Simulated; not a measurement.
# AcSi (CrB type): from the first guess to the electronic structure, part 4 of 4

Aim: bring AcSi (CrB type) to zero pressure, then compute its bands, density of states and charges. The start comes from a prototype table, not from a measured structure.

DFT PBEsol, scalar-relativistic, plane waves, PAW. Earlier steps stand in the parts before.

## 10. Stepping to 27.422 Å³/atom, shape and atoms relaxed

File input.yaml:

```yaml
crystal:
  lattice:
    - [2.3400126707, -5.7924974607, 0.0]
    - [2.3400126707, 5.7924974607, 0.0]
    - [0.0, 0.0, 4.0461974832]
  atoms:
    - { symbol: Ac, position: [0.8576079164, 0.1423920836, 0.25] }
    - { symbol: Ac, position: [0.1423920836, 0.8576079164, 0.75] }
    - { symbol: Si, position: [0.5641999554, 0.4358000446, 0.25] }
    - { symbol: Si, position: [0.4358000446, 0.5641999554, 0.75] }
basis:
  ecutwfc: 600
  ecutrho_ratio: 5
kpoints:
  mp_grid: { grid: [8, 8, 8] }
hamiltonian:
  xc: pbesol
scf:
  occupations: { method: gaussian, width: 0.05 }
output:
  forces: true
  stress: true
  eigenvalues: true
relax:
  f_tol: 0.01
  max_steps: 40
  cell: { stress_tol: 0.1, fix: [volume] }
```

Command:

```console
$ dft run input.yaml --threads 4 --pin off --max-ram 4096MiB --backend cpu --events-out ev --progress --plain --runs-dir out
```

Standard output, shortened:

```text
Warning: RAYON_NUM_THREADS=4 ignored (pool sized by the plan → 4); use --threads N
[...]
Pseudopotentials: kind: paw
Pseudopotential: Ac, paw, valence charge 21, recommended cutoff 590 eV (normal), Ac.paw
Pseudopotential: Si, paw, valence charge 4, recommended cutoff 420 eV (normal), Si.paw
Functional definition: PBEsol
[...]
Crystal: 4 atoms, lattice volume = 109.689 Å³
[...]
  cell:  # Å, volume = 109.6885 Å³
    - [2.3400126707, -5.7924974607, 0.0]
    - [2.3400126707, 5.7924974607, 0.0]
    - [0.0, 0.0, 4.0461974832]
  atoms:
    - { symbol: Ac, position: [0.8576079163999999, 0.14239208360000005, 0.25] }
    - { symbol: Ac, position: [0.14239208360000005, 0.8576079163999999, 0.75] }
    - { symbol: Si, position: [0.5641999554, 0.4358000446, 0.25] }
    - { symbol: Si, position: [0.4358000446, 0.5641999554, 0.75] }
```

Wall time 18 s (4 threads of Arm Neoverse V2, shared host); peak memory 0.99 GiB.

Relaxation path:

| step | energy from step 1 (meV/atom) | largest force component (eV/Å) | pressure (GPa) | volume (Å³/atom) |
| --- | --- | --- | --- | --- |
| 1 | 0.0 | 0.010 | -0.09 | 27.422 |
| 2 | 0.0 | 0.010 | -0.09 | 27.422 |

Step 1 is the start. Step 2 repeats the geometry before it on a plane-wave basis chosen anew for the final cell, which leaves the energy as it was.

This gives: volume 27.422 Å³/atom, pressure -0.09 GPa, metallic.

## 11. Pressure against volume so far

| step | level | mesh | relaxed | volume (Å³/atom) | pressure (GPa) |
| --- | --- | --- | --- | --- | --- |
| 2 | PBEsol | 4×4×4 | nothing | 34.496 | -9.21 |
| 3 | PBEsol | 4×4×4 | shape, atoms | 34.496 | -3.02 |
| 4 | PBEsol | 4×4×4 | shape, atoms | 33.802 | -2.75 |
| 5 | PBEsol | 4×4×4 | shape, atoms | 32.112 | -6.21 |
| 6 | PBEsol | 4×4×4 | shape, atoms | 30.507 | -4.85 |
| 7 | PBEsol | 4×4×4 | shape, atoms | 28.981 | -2.76 |
| 8 | PBEsol | 4×4×4 | shape, atoms | 27.532 | 0.11 |
| 9 | PBEsol | 8×8×8 | shape, atoms | 27.532 | -0.35 |
| 10 | PBEsol | 8×8×8 | shape, atoms | 27.422 | -0.09 |

How the cell compares, before and after:

| cell as typed | before | after | change |
| --- | --- | --- | --- |
| a (Å) | 6.685 | 6.247 | -6.6 % |
| b (Å) | 6.685 | 6.247 | -6.6 % |
| c (Å) | 4.663 | 4.046 | -13.2 % |
| γ (°) | 138.54 | 136.01 | -2.54° |
| volume (Å³/atom) | 34.496 | 27.422 | -20.5 % |
| shortest distance (Å) | 2.828 | 2.511 | -11.2 % |
| space group | Cmcm | Cmcm | same |

## 12. A single point with the electronic structure

input.yaml: that of step 10 with these lines changed.

```diff
@@ -15,2 +15,9 @@
   mp_grid: { grid: [8, 8, 8] }
+  band_path:
+    path:
+      - [[0.0, 0.0, 0.0], [-0.5, 0.5, 0.0], [-0.29079855, 0.70920145, 0.0]]
+      - [[0.29079855, 0.29079855, 0.0], [0.0, 0.0, 0.0], [0.0, 0.0, 0.5], [0.29079855, 0.29079855, 0.5]]
+      - [[-0.29079855, 0.70920145, 0.5], [-0.5, 0.5, 0.5], [-0.5, 0.5, 0.0]]
+      - [[0.0, 0.0, 0.0], [0.0, 0.5, 0.0], [0.0, 0.5, 0.5], [0.0, 0.0, 0.5], [-0.5, 0.5, 0.5]]
+    npoints: 14
 hamiltonian:
@@ -19,2 +26,3 @@
   occupations: { method: gaussian, width: 0.05 }
+  n_extra_bands: 18
 output:
@@ -23,5 +31,9 @@
   eigenvalues: true
-relax:
-  f_tol: 0.01
-  max_steps: 40
-  cell: { stress_tol: 0.1, fix: [volume] }
+  populations: true
+  hubbard: { sites: [{ species: Ac, l: f }] }
+  dos: { projected: true, de: 0.02, nscf_kmesh: { grid: [12, 12, 12] } }
+  bader: false
+  write_density: true
+  write_potential: true
+  elf: true
+  volumetric_format: npy
```

Command:

```console
$ dft run input.yaml --threads 4 --pin off --max-ram 4096MiB --backend cpu --events-out ev --progress --plain --runs-dir out
```

Standard output:

```text
Warning: RAYON_NUM_THREADS=4 ignored (pool sized by the plan → 4); use --threads N
Ac: projections on atomic orbitals take those of the free atom [Xe 4f14] 5d10 5f0 6s2 6p6 6d1 7s2, of charge +0.00 (hamiltonian.pseudopotentials.projection_atoms); the dataset's partial waves leave at most 8.6e-6 of an orbital's norm unspanned inside its sphere
scf.n_extra_bands = 18 over 25 filled bands (N_el = 50.0): the run solves 43 bands
[... 7 set-up lines as earlier in the session ...]
Crystal: 4 atoms, lattice volume = 109.689 Å³
Basis set: ecut = 600 eV, 3671 PW (Γ), exchange–correlation on 120×120×80 points (8 copies of the dense FFT grid, shifted against one another)
Bands: 43, of which v1, the nominal top of the filled ones, is band 25 counted from 1 (24 counted from 0)
[... 1 set-up line as earlier in the session ...]
Space group: Cmcm (ITA 63), of the structure as read, at distance tolerance 4.8e-5 Å
k-points: 105 of 512
[... 7 set-up lines as earlier in the session ...]
Initial density: superposition of atomic densities (chi_scale 0.1, normalization cell, long waves kept (reshape's long-wave potential 0.00 eV rms))
[... 2 set-up lines as earlier in the session ...]
SCF iter   1: F=—  HF=-32962.361086 eV  |F-HF|=—  |Δ(HF+E_count)|=         —  Δρ=1.83e-2  dr2=3.87e-1  ethr=3.10e-3  ⟨swp⟩=9.0  Hψ=26510  notcnv=0  defer=552
preconditioner: auto → Kerker (q_TF=auto, 2.393 Å⁻¹)  [metal: Δε(μ)=0.016 eV  Ē_g=12.792 eV  σ=0.050 eV  W_gap=0.18  n_scr=26 (ndim 8)  ℏωp=18.1 eV  f_vac=0.000  D(μ)=3.21/eV (n_scr^D=26)]
SCF iter   2: F=—  HF=-32962.297887 eV  |F-HF|=—  |Δ(HF+E_count)|=   6.32e-2  Δρ=1.15e-2  dr2=1.72e-1  ethr=7.73e-4  ⟨swp⟩=1.7  Hψ=5582  notcnv=0  defer=1100
SCF iter   3: F=—  HF=-32962.250792 eV  |F-HF|=—  |Δ(HF+E_count)|=   4.71e-2  Δρ=1.10e-3  dr2=1.81e-3  ethr=3.43e-4  ⟨swp⟩=2.1  Hψ=4629  notcnv=0  defer=1260
SCF iter   4: F=—  HF=-32962.250618 eV  |F-HF|=—  |Δ(HF+E_count)|=   1.73e-4  Δρ=3.03e-4  dr2=1.56e-4  ethr=3.62e-6  ⟨swp⟩=2.5  Hψ=5103  notcnv=0  defer=1260
SCF iter   5: F=—  HF=-32962.250607 eV  |F-HF|=—  |Δ(HF+E_count)|=   1.15e-5  Δρ=7.21e-5  dr2=3.88e-6  ethr=3.12e-7  ⟨swp⟩=2.0  Hψ=4168  notcnv=0  defer=1260
SCF iter   6: F=—  HF=-32962.250705 eV  |F-HF|=—  |Δ(HF+E_count)|=   9.76e-5  Δρ=1.69e-5  dr2=4.15e-7  ethr=7.76e-9  ⟨swp⟩=2.3  Hψ=6203  notcnv=0  defer=1260
SCF iter   7: F=-32962.250704 eV  HF=-32962.250704 eV  |F-HF|=9.31e-9  |Δ(HF+E_count)|=   4.88e-8  Δρ=4.47e-6  dr2=2.56e-8  ethr=2.00e-10  ⟨swp⟩=19.3  Hψ=41700  notcnv=0
SCF 1 converged in 7 iterations: F = -32962.250704 eV  dr2 = 2.56e-8
NSCF: frozen V_eff on 158 k-points
NSCF: frozen V_eff on 301 k-points
SCF converged after 7 iterations
Free energy (F): -32962.250704 eV
Harris-Foulkes:  -32962.250704 eV  (|F-HF|=9.31e-9)
Internal energy: -32962.246423 eV  (E = F + TS)
E sigma→0 (E₀):  -32962.248564 eV
Entropy (-TS):   -0.004282 eV (-1.070 meV/atom)
Fermi energy:    12.955004 eV
--- Per-component energies (eV) ---
  E_band       = -1203.443856
  E_kinetic    = 875.742499
  E_local      = -6874.824470  (includes V_loc(G=0)·N_el)
  E_nonlocal   = 1319.667019
  E_hartree    = 2449.384789
  E_xc         = -1338.404848
  E_vxc        = -543.356183  (∫ρ·V_xc dr)
  E_paw        = -23955.807269  (= ΣΔE_a)
  E_vpaw       = -879.438391  (= ΣTr[D̂ρ^β])
  E_aug_tail   = 0.001346  (compensation charges beyond the density's cutoff)
  E_ewald      = -5438.544227
  E_core_change = 0.538739  (= ΣΔE_core)
  E_smearing   = -0.004282  (= −TS)
  E_closure    = -0.000000  (closes the sum)
  Σ components = -32962.250704   (vs F -32962.250704, Δ=0.00e0)
--- Forces (eV/Å), atoms counted from 1 ---
  atom   1  Ac    -0.00000000     0.00951354     0.00000000
  atom   2  Ac     0.00000000    -0.00951354     0.00000000
  atom   3  Si     0.00000000    -0.00807289     0.00000000
  atom   4  Si    -0.00000000     0.00807289     0.00000000
  max |Σ_I F_I| component: 1.11e-16 eV/Å
--- Stress (GPa, compression-positive) ---
       -0.072541      -0.000000       0.000000
       -0.000000      -0.102793       0.000000
        0.000000       0.000000      -0.090585
  P = ⅓ Tr σ = -0.0886 GPa (-0.886 kbar)
--- Band table (eV; the first three rows and the last of 105) ---
  k-point 0: bands = ["-61.1871", "-61.1869", "-61.1841", "-61.1840", "-61.1738", "-61.1737", "-61.1699", "-61.1694", "-61.1670", "-61.1670", "-22.1380", "-22.0220", "-2.6080", "-2.0517", "-1.8108", "-1.8071", "-1.4272", "-1.3362", "3.0468", "7.1211", "10.4910", "10.6377", "10.9168", "11.3429", "13.6073", "13.7044", "14.4957", "14.7099", "15.0007", "15.5189", "15.5457", "15.8370", "15.9268", "16.2843", "16.3968", "16.5218", "16.9256", "18.1637", "18.3655", "18.7613", "18.8537", "18.8942", "19.2602"]
  k-point 1: bands = ["-61.1871", "-61.1869", "-61.1841", "-61.1840", "-61.1738", "-61.1737", "-61.1699", "-61.1694", "-61.1670", "-61.1669", "-22.1297", "-22.0224", "-2.5566", "-2.0277", "-1.9118", "-1.8003", "-1.4920", "-1.4600", "3.2377", "7.1907", "10.0267", "10.5695", "10.7506", "12.0226", "12.9258", "13.3742", "14.2225", "14.2760", "15.3247", "15.4760", "15.4923", "16.2011", "16.5542", "16.5856", "17.1295", "17.2305", "17.3603", "17.9980", "18.2473", "18.6792", "18.7911", "18.8251", "19.1525"]
  k-point 2: bands = ["-61.1870", "-61.1869", "-61.1841", "-61.1840", "-61.1738", "-61.1737", "-61.1698", "-61.1695", "-61.1669", "-61.1669", "-22.1075", "-22.0252", "-2.4114", "-2.1335", "-1.9646", "-1.8399", "-1.7880", "-1.5631", "3.7457", "7.0973", "9.2208", "10.4233", "11.3247", "11.8374", "12.3150", "12.8003", "13.9221", "14.2958", "15.3330", "15.6982", "16.6695", "16.7311", "16.9579", "17.5538", "17.6004", "17.7537", "17.9443", "18.1157", "18.3076", "18.4174", "18.5850", "18.8722", "18.9421"]
  k-point 104: bands = ["-61.1870", "-61.1870", "-61.1840", "-61.1840", "-61.1738", "-61.1738", "-61.1697", "-61.1697", "-61.1668", "-61.1668", "-22.0524", "-22.0524", "-2.7125", "-2.7125", "-1.8260", "-1.8260", "-1.5338", "-1.5338", "5.5235", "5.5235", "9.7230", "9.7230", "11.0008", "11.0008", "12.7386", "12.7386", "13.6322", "13.6322", "13.8800", "13.8800", "16.9489", "16.9489", "18.5782", "18.5782", "18.6248", "18.6248", "18.8053", "18.8053", "18.8082", "18.8082", "19.1289", "19.1289", "19.1342"]
--- Löwdin populations: 4 sites ---
  site symbol       q [e]
     0     Ac     21.0983
     1     Ac     21.0983
     2     Si      3.8577
     3     Si      3.8577
  spilling = 0.001760 (of n_electrons = 50.000000)
--- Occupation matrices: 2 shells (Löwdin-built; ε = 2.00e-2, provisional) ---
  Ac0 f_5F: site group C2v (mm2)
  Ac0 f_5F -      Tr n = 0.2064  λ = 0.018 0.027 0.027 0.028 0.031 0.032 0.043  [7× z3 0.14 A1(0.29)]
  Ac1 f_5F: site group C2v (mm2)
  Ac1 f_5F -      Tr n = 0.2064  λ = 0.018 0.027 0.027 0.028 0.031 0.032 0.043  [7× z3 0.14 A1(0.29)]
  Tr n, λ and their labels are of the run-group-symmetrised matrices; stabiliser: 16 of 16 elements of G0×{1,Θ} (closed), max defect 1.2e-16 at τ = 4.2e-3
```

Run time: 49 s. Hardware: 4 threads of Arm Neoverse V2, shared host; peak memory 1.7 GiB.

This gives: volume 27.422 Å³/atom, pressure -0.09 GPa, no gap.

Levels next to the Fermi level at the named points, in eV from the Fermi level:

| point | filled | empty |
| --- | --- | --- |
| Γ | -2.32 -2.04 -1.61 | 0.65 0.75 1.54 |
| Y | -2.21 -1.31 -1.22 | 0.80 1.37 1.62 |
| C0 | -2.69 -2.30 -1.66 | 0.15 0.50 0.78 |
| Σ0 | -2.69 -2.30 -1.66 | 0.15 0.50 0.78 |
| Z | -2.44 -0.46 -0.46 | 2.34 2.34 3.03 |
| A0 | -3.22 -1.55 -1.55 | 0.51 0.51 1.72 |
| E0 | -3.22 -1.55 -1.55 | 0.51 0.51 1.72 |
| T | -1.95 -0.22 -0.22 | 0.68 0.68 0.93 |
| S | -2.68 -2.46 -1.63 | 0.45 0.49 0.80 |
| R | -2.96 -1.67 -1.67 | 0.45 0.45 2.51 |

Bands that cross the Fermi level on the path (counted from 0), with the number of crossings: 24: 12, 25: 7.

The density of states, summed over windows 1 eV wide (Fermi level at zero):

| from | to | total | Ac 5f | Ac 6d | Si 3p | Si 3s |
| --- | --- | --- | --- | --- | --- | --- |
| -7 | -6 | 0.56 | 0.03 | 0.11 | 0.11 | 0.28 |
| -6 | -5 | 0.98 | 0.05 | 0.19 | 0.17 | 0.45 |
| -5 | -4 | 0.18 | 0.01 | 0.03 | 0.07 | 0.05 |
| -4 | -3 | 1.73 | 0.06 | 0.37 | 0.92 | 0.05 |
| -3 | -2 | 2.69 | 0.12 | 0.74 | 1.52 | 0.05 |
| -2 | -1 | 3.29 | 0.18 | 1.29 | 1.50 | 0.06 |
| -1 | 0 | 2.07 | 0.13 | 1.32 | 0.37 | 0.05 |
| 0 | 1 | 2.92 | 0.32 | 1.73 | 0.52 | 0.09 |
| 1 | 2 | 3.05 | 0.71 | 1.46 | 0.46 | 0.13 |
| 2 | 3 | 4.05 | 1.17 | 1.82 | 0.48 | 0.18 |
| 3 | 4 | 4.68 | 1.93 | 1.72 | 0.40 | 0.13 |
| 4 | 5 | 6.48 | 3.57 | 1.73 | 0.45 | 0.20 |

Below -7 eV the file holds 2.4 more states, down to its end at -10 eV.

Axes a, b and c in the maps are those of this run's conventional cell (a, b, c = 4.680, 11.585, 4.046 Å).

Density in a lattice plane of the grid's cell (edges 11.58 and 4.05 Å, at 0.000 of the third edge), which holds Ac and Si.

Ten even steps from ' ' (0.07 e/Å³) to '@' (10.33 e/Å³):
```
                                      ..@@@@..  
                                      ..@@@@..  
                                                
    ..@@@@..                                    
    ..@@@@..                                    
                                                
```
Columns run along the first of these edges and rows up along the second, over one cell in 24 and 6 even steps from the bottom left corner. Atoms in the plane (fractional): Ac at (0.14, 0.25), Ac at (0.86, 0.75), Si at (0.44, 0.25), Si at (0.56, 0.75).

ELF in the same plane.

Ten even steps from ' ' (0.09) to '@' (0.80):
```
  ....    ..--==--::--**##----@@@@::--%%..  ##++
  ....    ..--==--::--**##----@@@@::--%%..  ##++
    ++##%%++..::**####@@@@@@####**::..++%%##++  
  ++##  ..%%--::@@@@----##**--::--==--..    ....
  ++##  ..%%--::@@@@----##**--::--==--..    ....
    ++##%%++..::**####@@@@@@####**::..++%%##++  
```
Columns run along the first of these edges and rows up along the second, over one cell in 24 and 6 even steps from the bottom left corner. Atoms in the plane (fractional): Ac at (0.14, 0.25), Ac at (0.86, 0.75), Si at (0.44, 0.25), Si at (0.56, 0.75).

Both are smooth fields of the valence electrons: close to the nuclei they are not physical.

The highest ELF values outside the cores: 0.86 beside Si, off the lines to its neighbours, 1.0 Å from Si; 0.80 on the Si–Si line, 1.3 Å from Si.

## 13. Outcome

This closing draws on all 4 parts. Changes of volume or cell count from the first structure of part 1.

| quantity | value |
| --- | --- |
| space group | Cmcm (No. 63) |
| conventional cell | a = 4.680 Å, b = 11.585 Å, c = 4.046 Å, α = 90.00°, β = 90.00°, γ = 90.00° |
| volume | 27.422 Å³/atom |
| pressure | -0.09 GPa |
| gap | none (metal) |
| states at the Fermi level | 2.7 per eV per cell |
| highest ELF outside the cores | 0.86, about 1.0 Å from Si |

From the first run shown, the volume went from 34.50 to 27.42 Å³/atom (-20.5 %) in 9 runs, where the pressure is zero within 0.09 GPa. Relaxing shape and atoms at fixed volume gained 99 meV/atom in step 3. It comes out metallic; the largest share of the states at the Fermi level is Ac 6d (65 % of the projected weight). Spin–orbit coupling is left out, though the cell holds Ac; in elements this heavy it can shift levels and gaps by tenths of an eV.
